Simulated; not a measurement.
# Sc3Ga2N5: a trial structure relaxed, part 2 of 3

The task: take a trial cell of Sc3Ga2N5 to zero force and stress.

DFT PBE, scalar-relativistic, plane waves, PAW. The steps go on from the part before.

### 3 Coarse relaxation

File input.yaml:

```yaml
crystal:
  lattice:
    - [-1.7198385, 1.7198385, 12.16109463]
    - [1.7198385, -1.7198385, 12.16109463]
    - [1.7198385, 1.7198385, -12.16109463]
  atoms:
    - { symbol: Sc, position: [0.9, 0.9, 0.0] }
    - { symbol: Sc, position: [0.5, 0.5, 0.0] }
    - { symbol: Sc, position: [0.1, 0.1, 0.0] }
    - { symbol: Ga, position: [0.7, 0.7, 0.0] }
    - { symbol: Ga, position: [0.3, 0.3, 0.0] }
    - { symbol: "N", position: [0.8, 0.8, 0.0] }
    - { symbol: "N", position: [0.4, 0.4, 0.0] }
    - { symbol: "N", position: [0.0, 0.0, 0.0] }
    - { symbol: "N", position: [0.6, 0.6, 0.0] }
    - { symbol: "N", position: [0.2, 0.2, 0.0] }
basis:
  ecutwfc: 420
kpoints:
  mp_grid: { grid: [8, 8, 8] }
hamiltonian:
  xc: pbe
scf:
  occupations: { method: gaussian, width: 0.1 }
  lower_state_search: "off"
output:
  forces: true
  stress: true
  eigenvalues: true
relax:
  adjacent_minimum: "off"
  f_tol: 0.04
  max_steps: 70
  cell: { stress_tol: 0.4 }
```

The run is started by

```console
$ dft run input.yaml --threads 4 --pin off --max-ram 8192MiB --backend cpu --events-out ev --progress --plain --runs-dir out
```

The program printed:

```text
Warning: RAYON_NUM_THREADS=4 ignored (pool sized by the plan → 4); use --threads N
basis.fft_grid_basis auto: the FFT boxes are laid along the combinations [[1, 0, 1], [0, 1, 1], [0, 0, 1]] of the cell's own vectors, 3.440, 3.440 and 12.402 Å long. The dense box has 24×24×90 points. Along the cell's own vectors, as sized, it would have 90×90×90, 14.06 times as many. Of the 16 symmetry operations that the crystal satisfies within crystal.symmetry.tolerance (time reversal apart; of a slab, those that keep its plane) the dense box along the cell's own vectors carries 16, and the one as laid loses 12 of those. basis.fft_grid_basis: typed keeps the cell's own vectors: state it where this run's energies or levels are differenced outside the engine with another run's, or held beside a run that keeps those vectors.
Engine: dft, x86_64-unknown-linux-gnu
Pseudopotentials: kind: paw
Pseudopotential: Sc, paw, valence charge 11, recommended cutoff 420 eV (normal), Sc.paw
Pseudopotential: Ga, paw, valence charge 13, recommended cutoff 420 eV (normal), Ga.paw
Pseudopotential: N, paw, valence charge 5, recommended cutoff 420 eV (normal), N.paw
Functional definition: PBE
  parameter kappa = 0.804
  parameter beta = 0.06672455060314922
  exchange = pbe_x(kappa = kappa, mu = beta*pi^2/3)
  correlation = pbe_c(beta = beta)
Crystal: 10 atoms, lattice volume = 143.883 Å³
Basis set: ecut = 420 eV, 2793 PW (Γ), FFT grids on a1+a3, a2+a3, a3, exchange–correlation on 48×48×180 points (8 copies of the dense FFT grid, shifted against one another)
Bands: 52, of which v1, the nominal top of the filled ones, is band 42 counted from 1 (41 counted from 0)
Symmetry: 16 space group operations
Space group: I4/mmm (ITA 139), of the structure as read, at distance tolerance 5.2e-5 Å
k-points: 59 of 512
Non-local potential: Sc, projectors of the file, l = 0: 3, l = 1: 2, l = 2: 3, l = 3: 1
Non-local potential: Ga, projectors of the file, l = 0: 2, l = 1: 2, l = 2: 3, l = 3: 1
Non-local potential: N, projectors of the file, l = 0: 2, l = 1: 2, l = 2: 1
PAW form: soft (Blöchl's): semilocal exchange-correlation on the pseudo side does not see the compensation charge
PAW one-centre angular grid: Sc, 590 points (default); XC on 64 Gauss nodes
PAW one-centre angular grid: Ga, 590 points (default); XC on 64 Gauss nodes
PAW one-centre angular grid: N, 110 points (default); XC on 64 Gauss nodes
Initial density: superposition of atomic densities (neutral atoms: chi_scale 0, normalization atom), corrected by the library's trained network
Initial wavefunctions: pseudopotential atomic-orbital guess
Functional: x = pbe(κ = 0.804, μ = 0.2195149727645171), c = pbe(β = 0.06672455060314922)
SCF iter   1: F=—  HF=-15900.190327 eV  |F-HF|=—  |Δ(HF+E_count)|=         —  Δρ=3.02e-3  dr2=1.53e-2  ethr=1.77e-3  ⟨swp⟩=4.3  Hψ=11098  notcnv=0
preconditioner: auto → Resta (q_TF=auto, 2.494 Å⁻¹)  ε∞=5.9  [insulator: Δε(μ)=0.189 eV  Ē_g=10.799 eV  σ=0.100 eV  W_gap=0.76  n_scr=32 (ndim 8)  ℏωp=24.0 eV  f_vac=0.000  D(μ)=0.04/eV (n_scr^D=0)  ε∞_Penn≈5.9]
SCF iter   2: F=—  HF=-15900.187581 eV  |F-HF|=—  |Δ(HF+E_count)|=   2.75e-3  Δρ=1.34e-3  dr2=2.93e-3  ethr=1.82e-5  ⟨swp⟩=1.4  Hψ=3598  notcnv=0
SCF iter   3: F=—  HF=-15900.187213 eV  |F-HF|=—  |Δ(HF+E_count)|=   3.69e-4  Δρ=3.02e-4  dr2=2.10e-4  ethr=3.49e-6  ⟨swp⟩=2.0  Hψ=3604  notcnv=0
SCF iter   4: F=—  HF=-15900.187192 eV  |F-HF|=—  |Δ(HF+E_count)|=   2.05e-5  Δρ=9.13e-5  dr2=1.35e-5  ethr=2.50e-7  ⟨swp⟩=2.0  Hψ=3690  notcnv=0
SCF iter   5: F=—  HF=-15900.187329 eV  |F-HF|=—  |Δ(HF+E_count)|=   1.37e-4  Δρ=3.78e-5  dr2=1.57e-6  ethr=1.61e-8  ⟨swp⟩=2.0  Hψ=4885  notcnv=0
SCF iter   6: F=—  HF=-15900.187328 eV  |F-HF|=—  |Δ(HF+E_count)|=   1.12e-6  Δρ=1.15e-5  dr2=1.60e-7  ethr=1.87e-9  ⟨swp⟩=2.0  Hψ=4557  notcnv=0
SCF iter   7: F=-15900.187328 eV  HF=-15900.187328 eV  |F-HF|=8.64e-9  |Δ(HF+E_count)|=   1.72e-8  Δρ=4.25e-6  dr2=1.63e-8  ethr=1.19e-10  ⟨swp⟩=9.2  Hψ=11340  notcnv=0
SCF 1 converged in 7 iterations: F = -15900.187328 eV  dr2 = 1.63e-8
relax step   1: F+E_penalty+E_count = -15900.18732818 eV  Δ(F+E_penalty+E_count) = +0.000e0 eV  max|allowed force component| = 3.566e-1 eV/Å  Δτ_max = 0.0000 Å  P = -29.517 GPa  Ω = 143.883 Å³  (7 SCF iters, dr2 threshold 1.00e-7 eV, accepted)
Crystal: 10 atoms, lattice volume = 124.102 Å³
Basis set: ecut = 420 eV, 2475 PW (Γ), FFT grids on a1+a3, a2+a3, a3, exchange–correlation on 48×48×180 points (8 copies of the dense FFT grid, shifted against one another)
Initial density: handed on by an earlier stage of this run
Initial wavefunctions: those handed on with the density
iter 1 solved again at ethr=1.90e-3 eV; its pass at ethr=3.10e-3 eV (dr2=1.59e0 eV) is discarded
SCF iter   1: F=—  HF=-15903.657462 eV  |F-HF|=—  |Δ(HF+E_count)|=         —  Δρ=1.88e-2  dr2=1.60e0  ethr=1.90e-3  ⟨swp⟩=1.1  Hψ=14935  notcnv=0
preconditioner: auto → Resta (q_TF=auto, 2.556 Å⁻¹)  ε∞=4.5  [insulator: Δε(μ)=0.692 eV  Ē_g=15.742 eV  σ=0.100 eV  W_gap=0.58  n_scr=32 (ndim 8)  ℏωp=29.4 eV  f_vac=0.000  D(μ)=0.64/eV (n_scr^D=2)  ε∞_Penn≈4.5]
SCF iter   2: F=—  HF=-15903.433826 eV  |F-HF|=—  |Δ(HF+E_count)|=   2.24e-1  Δρ=6.77e-3  dr2=2.91e-1  ethr=1.90e-3  ⟨swp⟩=2.4  Hψ=4502  notcnv=0  defer=8
SCF iter   3: F=—  HF=-15903.388633 eV  |F-HF|=—  |Δ(HF+E_count)|=   4.52e-2  Δρ=2.12e-3  dr2=8.77e-3  ethr=3.46e-4  ⟨swp⟩=2.1  Hψ=4423  notcnv=0  defer=136
SCF iter   4: F=—  HF=-15903.387747 eV  |F-HF|=—  |Δ(HF+E_count)|=   8.86e-4  Δρ=6.26e-4  dr2=4.19e-4  ethr=1.04e-5  ⟨swp⟩=2.0  Hψ=3653  notcnv=0  defer=149
SCF iter   5: F=—  HF=-15903.387890 eV  |F-HF|=—  |Δ(HF+E_count)|=   1.43e-4  Δρ=2.18e-4  dr2=3.96e-5  ethr=4.99e-7  ⟨swp⟩=2.0  Hψ=4705  notcnv=0  defer=170
SCF iter   6: F=—  HF=-15903.387870 eV  |F-HF|=—  |Δ(HF+E_count)|=   1.97e-5  Δρ=7.60e-5  dr2=5.36e-6  ethr=4.72e-8  ⟨swp⟩=2.0  Hψ=4546  notcnv=0  defer=170
SCF iter   7: F=-15903.387867 eV  HF=-15903.387867 eV  |F-HF|=3.42e-7  |Δ(HF+E_count)|=   3.45e-6  Δρ=2.84e-5  dr2=6.01e-7  ethr=1.19e-9  ⟨swp⟩=11.1  Hψ=14108  notcnv=0
the search or the solves at the SCF's close seem to have found levels that the self-consistency loop had missed (the run counts 1). By its estimate they hold under 1e-12 electrons; where the run keeps them, the occupations were computed again with them
SCF 2 converged in 7 iterations: F = -15903.387867 eV  dr2 = 6.01e-7
relax step   2: F+E_penalty+E_count = -15903.38786714 eV  Δ(F+E_penalty+E_count) = -3.201e0 eV  max|allowed force component| = 6.241e-1 eV/Å  Δτ_max = 0.0197 Å  P = -19.135 GPa  Ω = 124.102 Å³  energy of the carried Pulay correction = +4.209e-2 eV  (7 SCF iters, dr2 threshold 1.00e-6 eV, accepted)
Crystal: 10 atoms, lattice volume = 108.252 Å³
Basis set: ecut = 420 eV, 2129 PW (Γ), FFT grids on a1+a3, a2+a3, a3, exchange–correlation on 48×48×180 points (8 copies of the dense FFT grid, shifted against one another)
iter 1 solved again at ethr=1.33e-3 eV; its pass at ethr=3.10e-3 eV (dr2=1.12e0 eV) is discarded
SCF iter   1: F=—  HF=-15904.825210 eV  |F-HF|=—  |Δ(HF+E_count)|=         —  Δρ=2.17e-2  dr2=1.12e0  ethr=1.33e-3  ⟨swp⟩=1.0  Hψ=15524  notcnv=0
preconditioner: auto → Resta (q_TF=auto, 2.615 Å⁻¹)  ε∞=4.7  [insulator: Δε(μ)=0.839 eV  Ē_g=16.315 eV  σ=0.100 eV  W_gap=0.69  n_scr=32 (ndim 8)  ℏωp=31.5 eV  f_vac=0.000  D(μ)=0.63/eV (n_scr^D=2)  ε∞_Penn≈4.7]
SCF iter   2: F=—  HF=-15904.635839 eV  |F-HF|=—  |Δ(HF+E_count)|=   1.89e-1  Δρ=7.98e-3  dr2=2.02e-1  ethr=1.33e-3  ⟨swp⟩=2.3  Hψ=4552  notcnv=0  defer=2
SCF iter   3: F=—  HF=-15904.600045 eV  |F-HF|=—  |Δ(HF+E_count)|=   3.58e-2  Δρ=2.32e-3  dr2=1.06e-2  ethr=2.40e-4  ⟨swp⟩=2.1  Hψ=4655  notcnv=0  defer=109
SCF iter   4: F=—  HF=-15904.598845 eV  |F-HF|=—  |Δ(HF+E_count)|=   1.20e-3  Δρ=6.59e-4  dr2=4.05e-4  ethr=1.26e-5  ⟨swp⟩=2.0  Hψ=3617  notcnv=0  defer=112
SCF iter   5: F=—  HF=-15904.598819 eV  |F-HF|=—  |Δ(HF+E_count)|=   2.58e-5  Δρ=2.06e-4  dr2=2.90e-5  ethr=4.82e-7  ⟨swp⟩=2.0  Hψ=4771  notcnv=0  defer=143
SCF iter   6: F=—  HF=-15904.598817 eV  |F-HF|=—  |Δ(HF+E_count)|=   2.03e-6  Δρ=9.97e-5  dr2=8.37e-6  ethr=3.45e-8  ⟨swp⟩=2.0  Hψ=4576  notcnv=0  defer=144
SCF iter   7: F=-15904.598810 eV  HF=-15904.598810 eV  |F-HF|=1.82e-7  |Δ(HF+E_count)|=   7.16e-6  Δρ=2.82e-5  dr2=4.75e-7  ethr=1.19e-9  ⟨swp⟩=11.3  Hψ=15827  notcnv=0
the search or the solves at the SCF's close seem to have found levels that the self-consistency loop had missed (the run counts 1). By its estimate they hold under 1e-12 electrons; where the run keeps them, the occupations were computed again with them
SCF 3 converged in 7 iterations: F = -15904.598810 eV  dr2 = 4.75e-7
relax step   3: F+E_penalty+E_count = -15904.59881009 eV  Δ(F+E_penalty+E_count) = -1.211e0 eV  max|allowed force component| = 4.689e-1 eV/Å  Δτ_max = 0.0756 Å  P = +1.024 GPa  Ω = 108.252 Å³  energy of the carried Pulay correction = +8.061e-2 eV  (7 SCF iters, dr2 threshold 1.00e-6 eV, accepted)
[... 11 lines left out ...]
relax step   4: F+E_penalty+E_count = -15904.64847841 eV  Δ(F+E_penalty+E_count) = -4.967e-2 eV  max|allowed force component| = 1.771e-1 eV/Å  Δτ_max = 0.0562 Å  P = +0.740 GPa  Ω = 108.441 Å³  energy of the carried Pulay correction = +8.012e-2 eV  (7 SCF iters, dr2 threshold 1.00e-6 eV, accepted)
[... 11 lines left out ...]
relax step   5: F+E_penalty+E_count = -15904.65615568 eV  Δ(F+E_penalty+E_count) = -7.677e-3 eV  max|allowed force component| = 1.028e-1 eV/Å  Δτ_max = 0.0282 Å  P = -0.155 GPa  Ω = 108.982 Å³  energy of the carried Pulay correction = +7.873e-2 eV  (6 SCF iters, dr2 threshold 1.00e-6 eV, accepted)
[... 9 lines left out ...]
relax step   6: F+E_penalty+E_count = -15904.65757877 eV  Δ(F+E_penalty+E_count) = -1.423e-3 eV  max|allowed force component| = 2.350e-2 eV/Å  Δτ_max = 0.0077 Å  P = -0.001 GPa  Ω = 108.910 Å³  energy of the carried Pulay correction = +7.892e-2 eV  (5 SCF iters, dr2 threshold 6.61e-7 eV, accepted)
[... 11 lines left out ...]
relax step   7: F+E_penalty+E_count = -15904.62946725 eV  Δ(F+E_penalty+E_count) = +2.811e-2 eV  max|allowed force component| = 2.372e-2 eV/Å  Δτ_max = 0.0000 Å  P = -0.373 GPa  Ω = 108.910 Å³  stress off target by 5.03e-1 GPa  SCF on the basis re-selected at this cell (its energy is not comparable with the rows above)  (6 SCF iters)
[... 10 lines left out ...]
relax step   8: F+E_penalty+E_count = -15904.63042945 eV  Δ(F+E_penalty+E_count) = -9.622e-4 eV  max|allowed force component| = 8.583e-3 eV/Å  Δτ_max = 0.0023 Å  P = +0.025 GPa  Ω = 108.689 Å³  energy of the carried Pulay correction = +6.408e-4 eV  (5 SCF iters, dr2 threshold 6.34e-7 eV, accepted)
iter 1 solved again at ethr=3.10e-9 eV; its pass at ethr=3.10e-3 eV (dr2=2.60e-6 eV) is discarded
SCF iter   1: F=—  HF=-15904.629871 eV  |F-HF|=—  |Δ(HF+E_count)|=         —  Δρ=1.33e-5  dr2=8.02e-8  ethr=3.10e-9  ⟨swp⟩=3.9  Hψ=20544  notcnv=0
preconditioner: auto → Resta (q_TF=auto, 2.614 Å⁻¹)  ε∞=4.6  [insulator: Δε(μ)=0.279 eV  Ē_g=16.472 eV  σ=0.100 eV  W_gap=0.95  n_scr=32 (ndim 8)  ℏωp=31.5 eV  f_vac=0.000  D(μ)=0.04/eV (n_scr^D=0)  ε∞_Penn≈4.6]
SCF iter   2: F=—  HF=-15904.629917 eV  |F-HF|=—  |Δ(HF+E_count)|=   4.56e-5  Δρ=7.54e-6  dr2=3.34e-8  ethr=9.55e-11  ⟨swp⟩=3.0  Hψ=6062  notcnv=0
SCF iter   3: F=—  HF=-15904.629917 eV  |F-HF|=—  |Δ(HF+E_count)|=   1.33e-8  Δρ=3.77e-6  dr2=7.76e-9  ethr=3.98e-11  ⟨swp⟩=2.0  Hψ=4049  notcnv=0
SCF iter   4: F=-15904.629917 eV  HF=-15904.629917 eV  |F-HF|=1.20e-9  |Δ(HF+E_count)|=   6.16e-9  Δρ=1.35e-6  dr2=2.17e-9  ethr=7.62e-12  ⟨swp⟩=5.6  Hψ=9929  notcnv=0
SCF 9 converged in 4 iterations: F = -15904.629917 eV  dr2 = 2.17e-9
relax step   9: F+E_penalty+E_count = -15904.62991681 eV  Δ(F+E_penalty+E_count) = +5.126e-4 eV  max|allowed force component| = 8.570e-3 eV/Å  Δτ_max = 0.0000 Å  P = +0.019 GPa  Ω = 108.689 Å³  stress off target by 2.49e-2 GPa  SCF on the basis re-selected at this cell (its energy is not comparable with the rows above)  (4 SCF iters)
basis re-selected at this cell: Δ(F+E_penalty+E_count) = +5.126e-4 eV, ΔP = -0.006 GPa vs the last step (what re-selecting the basis moved, of the pressure what is left beyond the Pulay correction that the steps carried, after the strain that the cell walked since its last selection, with what the two solves' SCF thresholds leave and, on support functions, any second-order correction that the steps lacked; it is no measure of the basis error at this ecutwfc). This SCF's stress stands 2.49e-2 GPa from its target on what of the cell is left free (relax.cell.stress_tol is 4.00e-1 GPa) and its largest allowed force component is 8.57e-3 eV/Å (relax.f_tol is 4.00e-2 eV/Å): within both
SCF converged after 4 iterations
Free energy (F): -15904.629917 eV
Harris-Foulkes:  -15904.629917 eV  (|F-HF|=1.20e-9)
Internal energy: -15904.629709 eV  (E = F + TS)
E sigma→0 (E₀):  -15904.629813 eV
Entropy (-TS):   -0.000208 eV (-0.021 meV/atom)
Fermi energy:    12.528687 eV
--- Per-component energies (eV) ---
  E_band       = -231.373553
  E_kinetic    = 1676.302070
  E_local      = -6202.749425  (includes V_loc(G=0)·N_el)
  E_nonlocal   = 1327.750647
  E_hartree    = 2572.882005
  E_xc         = -756.959943
  E_vxc        = -893.530613  (∫ρ·V_xc dr)
  E_paw        = -7490.868058  (= ΣΔE_a)
  E_vpaw       = -1284.910692  (= ΣTr[D̂ρ^β])
  E_aug_tail   = 0.000370  (compensation charges beyond the density's cutoff)
  E_ewald      = -7030.987374
  E_smearing   = -0.000208  (= −TS)
  E_closure    = -0.000000  (closes the sum)
  Σ components = -15904.629917   (vs F -15904.629917, Δ=0.00e0)
--- Forces (eV/Å), atoms counted from 1 ---
  atom   1  Sc    -0.00000000    -0.00000000    -0.00454929
  atom   2  Sc    -0.00000000     0.00000000     0.00000000
  atom   3  Sc    -0.00000000    -0.00000000     0.00454929
  atom   4  Ga     0.00000000    -0.00000000     0.00753604
  atom   5  Ga     0.00000000     0.00000000    -0.00753604
  atom   6  N      0.00000000    -0.00000000     0.00856966
  atom   7  N     -0.00000000    -0.00000000     0.00738901
  atom   8  N     -0.00000000    -0.00000000     0.00000000
  atom   9  N      0.00000000     0.00000000    -0.00738901
  atom  10  N      0.00000000    -0.00000000    -0.00856966
  max |Σ_I F_I| component: 3.52e-18 eV/Å
--- Stress (GPa, compression-positive) ---
        0.024920       0.000000       0.000000
        0.000000       0.024920      -0.000000
        0.000000       0.000000       0.007198
  P = ⅓ Tr σ = 0.0190 GPa (0.190 kbar)
--- Band table (eV; the first three rows and the last of 59) ---
  k-point 0: bands = ["-35.8797", "-35.8662", "-35.7376", "-14.7454", "-14.6172", "-14.4177", "-14.4177", "-14.3886", "-14.3886", "-14.3603", "-14.2293", "-14.2293", "-3.4068", "-2.7564", "-2.0166", "-1.8082", "-1.7274", "-1.6765", "-1.6447", "-1.6440", "-1.6440", "-1.5861", "-1.5206", "-1.5206", "-1.1683", "-0.5727", "0.7081", "7.3612", "8.0626", "9.1030", "9.3425", "9.7684", "9.7684", "11.1439", "11.1439", "11.5999", "11.5999", "11.6938", "11.6938", "11.9169", "12.3952", "12.3952", "12.6759", "13.3224", "14.2933", "14.5027", "15.0976", "15.6065", "15.6065", "16.2791", "16.5509", "16.8803"]
  k-point 1: bands = ["-35.8665", "-35.8563", "-35.7311", "-14.7222", "-14.6366", "-14.4931", "-14.4645", "-14.4566", "-14.4307", "-14.3153", "-14.2763", "-14.2663", "-3.1069", "-2.6444", "-1.9151", "-1.7805", "-1.7067", "-1.6805", "-1.6721", "-1.6536", "-1.6278", "-1.5416", "-1.5219", "-1.3680", "-0.9407", "-0.3776", "0.6988", "7.1266", "7.5697", "8.2453", "9.1150", "9.1163", "10.3038", "10.4217", "10.4691", "10.7086", "10.8642", "11.0085", "11.1677", "11.5643", "11.6061", "11.9524", "14.1555", "14.5537", "15.2325", "15.3310", "15.4976", "15.6243", "16.3178", "16.6759", "16.7863", "17.1276"]
  k-point 2: bands = ["-35.8365", "-35.8326", "-35.7140", "-14.6944", "-14.6625", "-14.5773", "-14.5679", "-14.5657", "-14.5317", "-14.3547", "-14.3432", "-14.3344", "-2.6491", "-2.5231", "-1.8150", "-1.7661", "-1.7243", "-1.6786", "-1.6563", "-1.6504", "-1.6086", "-1.5255", "-1.2394", "-0.7706", "-0.5248", "-0.1071", "0.6746", "6.4891", "7.1752", "7.8772", "8.1603", "8.6503", "9.0537", "9.5007", "9.7288", "9.7771", "10.0719", "10.3415", "10.9902", "11.2010", "11.4812", "11.8105", "14.3862", "15.9341", "16.0958", "16.2441", "16.3226", "16.4476", "16.8831", "16.9103", "17.1247", "17.3533"]
  k-point 58: bands = ["-35.8797", "-35.8662", "-35.7376", "-14.7459", "-14.6163", "-14.4177", "-14.4177", "-14.3886", "-14.3886", "-14.3607", "-14.2293", "-14.2293", "-3.3875", "-2.7587", "-1.9612", "-1.9229", "-1.8082", "-1.7275", "-1.6447", "-1.6440", "-1.6440", "-1.5861", "-1.5206", "-1.5206", "-0.7902", "-0.7249", "0.6468", "7.5266", "7.8574", "8.7075", "9.7684", "9.7684", "10.4928", "10.8753", "11.1163", "11.1163", "11.5600", "11.5600", "11.8565", "11.8565", "12.2802", "12.2802", "12.6743", "13.3269", "14.2891", "14.9285", "15.3820", "15.6900", "15.6900", "16.2791", "16.5509", "16.7649"]
--- Relaxed structure (7 steps of the walk, 7 accepted, 2 SCFs on fresh bases) ---
  F+E_penalty+E_count = -15904.62991681 eV   max|allowed force component| = 8.570e-3 eV/Å   (the final SCF, on the basis selected at the relaxed cell)
  cell:  # Å, volume = 108.6889 Å³
    - [-1.583683512991683, 1.583683512991683, 10.833992087216634]
    - [1.583683512991683, -1.583683512991683, 10.833992087216634]
    - [1.583683512991683, 1.583683512991683, -10.833992087216634]
  atoms:
    - { symbol: Sc, position: [0.8946430525570955, 0.8946430525570955, 9.706470064228594e-33] }
    - { symbol: Sc, position: [0.5, 0.5, 2.1054628463928237e-32] }
    - { symbol: Sc, position: [0.10535694744290451, 0.10535694744290451, 6.90563709901471e-33] }
    - { symbol: Ga, position: [0.7022978204614629, 0.7022978204614629, 1.8017571294574984e-33] }
    - { symbol: Ga, position: [0.2977021795385371, 0.2977021795385371, 4.534275800551887e-34] }
    - { symbol: N, position: [0.7949912893216756, 0.7949912893216756, -2.844121425132613e-32] }
    - { symbol: N, position: [0.39613892417918584, 0.39613892417918584, 5.8387727607454736e-33] }
    - { symbol: N, position: [-4.808708135053579e-20, -4.8087081350515606e-20, 1.9636357722863764e-32] }
    - { symbol: N, position: [0.6038610758208143, 0.6038610758208143, 6.273228836879929e-33] }
    - { symbol: N, position: [0.20500871067832452, 0.20500871067832452, -3.093164455201361e-32] }
```

It took 2.4 min on 4 threads of Intel Xeon at 2.50GHz (Skylake/Cascade Lake), shared host; peak memory 0.78 GiB.

The steps of the relaxation:

| step | energy from step 1 (eV/cell) | largest force component (eV/Å) | pressure (GPa) | volume (Å³) |
| --- | --- | --- | --- | --- |
| 1 | 0.0000 | 0.3566 | -29.52 | 143.88 |
| 2 | -3.2005 | 0.6241 | -19.14 | 124.10 |
| 3 | -4.4115 | 0.4689 | 1.02 | 108.25 |
| 4 | -4.4611 | 0.1771 | 0.74 | 108.44 |
| 5 | -4.4688 | 0.1028 | -0.16 | 108.98 |
| 6 | -4.4703 | 0.0235 | 0.00 | 108.91 |
| 7 | -4.4421 | 0.0237 | -0.37 | 108.91 |
| 8 | -4.4431 | 0.0086 | 0.03 | 108.69 |
| 9 | -4.4426 | 0.0086 | 0.02 | 108.69 |

Step 1 is the start. Steps 7, 9 each repeat the geometry before them on a plane-wave basis chosen anew, so the energy can jump there without any move.

Lengths and angles in the start's conventional setting:

|  | before | after | change |
| --- | --- | --- | --- |
| a (Å) | 3.440 | 3.167 | -7.9 % |
| b (Å) | 3.440 | 3.167 | -7.9 % |
| c (Å) | 24.322 | 21.668 | -10.9 % |
| volume (Å³/atom) | 14.39 | 10.87 | -24.5 % |
| shortest distance (Å) | 2.432 | 2.008 | -17.4 % |
| space group (0.01 Å) | I4/mmm | I4/mmm | same |

Forces and stress were held to the start's 16 operations: a distortion of lower symmetry was not tested.

[end of part 2 of 3]
